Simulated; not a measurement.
# B2Ru: the cost of one run

Program: an electronic-structure code. Level of theory: DFT PBE, scalar-relativistic, plane waves, PAW. These are calculated values, not measurements.

## (1) The system as given

It takes space group Cmme (No. 67, orthorhombic). The conventional cell has a = 4.487 Å, b = 7.068 Å, c = 4.168 Å, α = 90.00°, β = 90.00°, γ = 90.00°. B (site symmetry m) is surrounded by 2 Ru at 1.50 to 1.56 Å. Ru (site symmetry mm2) is surrounded by 4 B at 1.50 to 1.56 Å.

Structure file:

```
CELL_PARAMETERS angstrom
2.24369 -3.53399 0.00000
2.24369 3.53399 0.00000
0.00000 0.00000 4.16835
ATOMIC_POSITIONS crystal
B 0.00000 0.50000 0.75000
B 0.50000 0.00000 0.75000
B 0.00000 0.50000 0.25000
B 0.50000 0.00000 0.25000
Ru 0.25000 0.75000 0.99061
Ru 0.75000 0.25000 0.00939
```

## (2) A loose first relaxation

Contents of input.yaml:

```yaml
crystal:
  lattice:
    - [2.2436900937, -3.5339949653, 0.0]
    - [2.2436900937, 3.5339949653, 0.0]
    - [0.0, 0.0, 4.1683485933]
  atoms:
    - { symbol: B, position: [0.0, 0.5, 0.75] }
    - { symbol: B, position: [0.5, 0.0, 0.75] }
    - { symbol: B, position: [0.0, 0.5, 0.25] }
    - { symbol: B, position: [0.5, 0.0, 0.25] }
    - { symbol: Ru, position: [0.25, 0.75, 0.9906054317] }
    - { symbol: Ru, position: [0.75, 0.25, 0.0093945683] }
basis:
  ecutwfc: 420
kpoints:
  mp_grid: { grid: [4, 4, 4] }
hamiltonian:
  xc: pbe
scf:
  occupations: { method: gaussian, width: 0.1 }
  lower_state_search: "off"
output:
  forces: true
  stress: true
  eigenvalues: true
relax:
  adjacent_minimum: "off"
  f_tol: 0.04
  max_steps: 70
  cell: { stress_tol: 0.4 }
```

On the command line:

```
$ dft run input.yaml --threads 1 --pin off --max-ram 2560MiB --backend cpu --events-out ev --progress --plain --runs-dir out
```

**Question.** How long does this run take on 1 thread of Arm Neoverse V1, shared host, and how much memory does it need?

About 52 s, with a peak of 0.34 GiB.
